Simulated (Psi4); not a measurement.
# ZrO2 (zirconia) at HF/def2-TZVP (core potential)

Aim: the vertical singlet–triplet gap of ZrO2 (zirconia) at HF/def2-TZVP (core potential), from 2 runs. 

Program for the calculation: Psi4 1.11.

1 further run of the same task is left out (set aside as unsound or not needed).

### 1 Starting point

ZrO2: 3 atoms, total charge 0, spin state singlet. SMILES: `[O]=[Zr]=[O]`. The coordinates come from a PBE0-D4/def2-TZVP relaxation.

Bond lengths: O1–Zr2 1.761 Å, Zr2–O3 1.761 Å. Angles: O1–Zr2–O3 107.9°.

### 2 A single-point energy at HF/def2-TZVP (core potential)

calc.inp

```
memory 1600 mb

molecule molecule1 {
  O      0.654500     1.252500     0.388400
  Zr     0.348500    -0.481700     0.351800
  O     -1.003000    -0.770800    -0.740100
  symmetry c1
  no_reorient
  no_com
}

set {
  basis def2-TZVP
  puream true
  e_convergence 1e-09
  d_convergence 1e-08
  scf_type pk
}

e, wfn = energy('scf', return_wfn=True)
oeprop(wfn, 'QUADRUPOLE', 'MULLIKEN_CHARGES', 'LOWDIN_CHARGES', title='SCF')
```

Launch:

```sh
$ psi4 calc.inp calc.out -n 1
```

calc.out (excerpt; [...] marks lines left out):

```text
[...]
    !!!  WARNING: ECP capability is in beta. Please check occupations closely.  !!!
[...]
  Running in c1 symmetry.
[...]
  Nuclear repulsion =   69.572827701783439
[...]
  Multiplicity = 1
[...]
  Nalpha       = 14
  Nbeta        = 14
[...]
    Number of basis functions: 102
[...]
   @RHF iter   1:  -195.71028057028502   -7.12233e-01   1.14619e-02 ADIIS/DIIS
[...]
   @RHF iter  15:  -196.32596880360740   -8.86757e-12   6.65498e-09 DIIS
[...]
    Orbital Energies [Eh]
    ---------------------
    Doubly Occupied:
       1A    -20.477820     2A    -20.477817     3A     -2.548538
       4A     -1.583697     5A     -1.562867     6A     -1.531887
       7A     -1.116879     8A     -1.095951     9A     -0.478691
      10A     -0.457115    11A     -0.431460    12A     -0.411277
      13A     -0.404741    14A     -0.383774
[...]
  @RHF Final Energy:  -196.32596880360740
   => Energetics <=
    Nuclear Repulsion Energy =             69.5728277017834387
    One-Electron Energy =                -425.8725639567711028
    Two-Electron Energy =                 159.9737674513802972
    Total Energy =                       -196.3259688036073953
[...]
 Multipole Moments:
 ------------------------------------------------------------------------------------
     Multipole            Electronic (a.u.)      Nuclear  (a.u.)        Total (a.u.)
 ------------------------------------------------------------------------------------
 L = 1.  Multiply by 2.5417464519 to convert [e a0] to [Debye]
 Dipole X            :         -0.7543403            2.6342782            1.8799379
 Dipole Y            :          1.0426109           -3.6411243           -2.5985134
 Dipole Z            :         -0.7631697            2.6607344            1.8975647
 Magnitude           :                                                    3.7265521
 L = 2.  Multiply by 1.3450342976 to convert [e a0^2] to [Debye ang]
 Quadrupole XX       :        -69.7928599           46.1826566          -23.6102033
 Quadrupole XY       :        -45.3914364           38.3122397           -7.0791966
[...]
  Mulliken Charges: (a.u.)
   Center  Symbol    Alpha    Beta     Spin     Total
       1     O     4.40130  4.40130  0.00000 -0.80261
       2    ZR     5.19739  5.19739  0.00000  1.60521
       3     O     4.40130  4.40130  0.00000 -0.80260
   Total alpha = 14.00000, Total beta = 14.00000, Total charge = -0.00000
  Lowdin Charges: (a.u.)
   Center  Symbol    Alpha    Beta     Spin     Total
       1     O     4.25378  4.25378  0.00000 -0.50757
       2    ZR     5.49244  5.49244  0.00000  1.01513
       3     O     4.25378  4.25378  0.00000 -0.50756
[...]
```

Wall time 3.6 s (1 thread of Intel Xeon Platinum 8488C (Sapphire Rapids), shared host); peak memory 0.41 GiB.

### 3 The triplet: energy and gradient at UHF/def2-TZVP (core potential)

input.json

```json
{
  "schema_name": "qcschema_input",
  "schema_version": 1,
  "molecule": {
    "schema_name": "qcschema_molecule",
    "schema_version": 2,
    "symbols": ["O", "Zr", "O"],
    "geometry": [1.23682575, 2.36688197, 0.73396963, 0.65856955, -0.91028107, 0.66480565, -1.8953953, -1.4566009, -1.3985863],
    "molecular_charge": 0,
    "molecular_multiplicity": 3,
    "fix_symmetry": "c1",
    "fix_com": true,
    "fix_orientation": true
  },
  "driver": "gradient",
  "model": {
    "method": "hf",
    "basis": "def2-TZVP"
  },
  "keywords": {
    "reference": "uhf",
    "puream": true,
    "e_convergence": 1e-09,
    "d_convergence": 1e-08,
    "scf_type": "pk",
    "maxiter": 100
  }
}
```

Launch:

```sh
$ psi4 --qcschema input.json -n 1 --memory 1600MB
```

stdout (excerpt; [...] marks lines left out):

```text
[...]
    !!!  WARNING: ECP capability is in beta. Please check occupations closely.  !!!
[...]
  Running in c1 symmetry.
[...]
  Nuclear repulsion =   69.572827836937932
[...]
  Multiplicity = 3
[...]
  Nalpha       = 15
  Nbeta        = 13
[...]
    Number of basis functions: 102
[...]
   @UHF iter   1:  -195.91428838047864   -8.12751e-01   8.01797e-03 ADIIS/DIIS
[...]
   @UHF iter  43:  -196.28841662117554   -1.35287e-11   8.35510e-09 DIIS
[...]
   @S^2 Observed:                2.160052939E+00
[...]
  @UHF Final Energy:  -196.28841662117554
   => Energetics <=
    Nuclear Repulsion Energy =             69.5728278369379325
    One-Electron Energy =                -423.8470891610118088
    Two-Electron Energy =                 157.9858447028983619
    Total Energy =                       -196.2884166211755428
  UHF NO Occupations:
  HONO-2 :   13  A 1.9227002
  HONO-1 :   14  A 1.0000000
[...]
 Multipole Moments:
 ------------------------------------------------------------------------------------
     Multipole            Electronic (a.u.)      Nuclear  (a.u.)        Total (a.u.)
 ------------------------------------------------------------------------------------
 L = 1.  Multiply by 2.5417464519 to convert [e a0] to [Debye]
 Dipole X            :         -1.7703466            2.6342782            0.8639316
 Dipole Y            :          3.0707921           -3.6411243           -0.5703321
 Dipole Z            :         -1.8674251            2.6607344            0.7933094
 Magnitude           :                                                    1.3042225
[...]
  -Total Gradient:
     Atom            X                  Y                   Z
    ------   -----------------  -----------------  -----------------
       1       -0.015696442892    -0.100110694181    -0.000469605174
       2        0.008733231636     0.101146699810    -0.005474711245
       3        0.006963211255    -0.001036005629     0.005944316419
[...]
```

The result, in JSON:

```text
{
 "driver": "gradient",
 "model": {
  "method": "hf",
  "basis": "def2-TZVP"
 },
 "success": true,
 "return_result": [-0.01569644289175106, -0.10011069418149421, -0.00046960517365706063, 0.008733231635758315, 0.10114669981034613, -0.005474711244944419, 0.006963211255426871, -0.0010360056293512304, 0.005944316418508788],
 "properties": {
  "calcinfo_nbasis": 102,
  "calcinfo_nmo": 102,
  "calcinfo_nalpha": 15,
  "calcinfo_nbeta": 13,
  "calcinfo_natom": 3,
  "nuclear_repulsion_energy": 69.57282783693793,
  "return_energy": -196.28841662117554,
  "return_gradient": [-0.01569644289175106, -0.10011069418149421, -0.00046960517365706063, 0.008733231635758315, 0.10114669981034613, -0.005474711244944419, 0.006963211255426871, -0.0010360056293512304, 0.005944316418508788],
  "scf_one_electron_energy": -423.8470891610118,
  "scf_two_electron_energy": 157.98584470289836,
  "scf_dipole_moment": [0.8639315632843765, -0.5703321387213007, 0.7933093699180251],
  "scf_total_energy": -196.28841662117554,
  "scf_total_gradient": [-0.01569644289175106, -0.10011069418149421, -0.00046960517365706063, 0.008733231635758315, 0.10114669981034613, -0.005474711244944419, 0.006963211255426871, -0.0010360056293512304, 0.005944316418508788],
  "scf_iterations": 43
 }
}
```

It took 11 s on 1 thread of Intel Xeon Platinum 8488C (Sapphire Rapids), shared host; peak memory 0.4 GiB.

### 4 Results

Level: HF/def2-TZVP (core potential).

```
                                        quantity          value
                           singlet: total energy  -196.32597 Eh
                          singlet: dipole moment         9.47 D
                            singlet: HOMO energy      -10.44 eV
                            singlet: LUMO energy       -1.18 eV
                          singlet: HOMO–LUMO gap        9.26 eV
                           triplet: total energy  -196.28842 Eh
                          triplet: dipole moment         3.32 D
     triplet: HOMO energy (highest over α and β)       -6.96 eV
      triplet: LUMO energy (lowest over α and β)       -0.03 eV
                                   triplet: ⟨S²⟩          2.160
               triplet: largest force on an atom     5.228 eV/Å
vertical energy of the triplet above the singlet       1.022 eV
```

What this shows: At this shape the triplet lies 1.02 eV (99 kJ/mol) above the singlet. ⟨S²⟩ (triplet) is 2.16 where a pure triplet has 2.00: the reference is spin-contaminated.
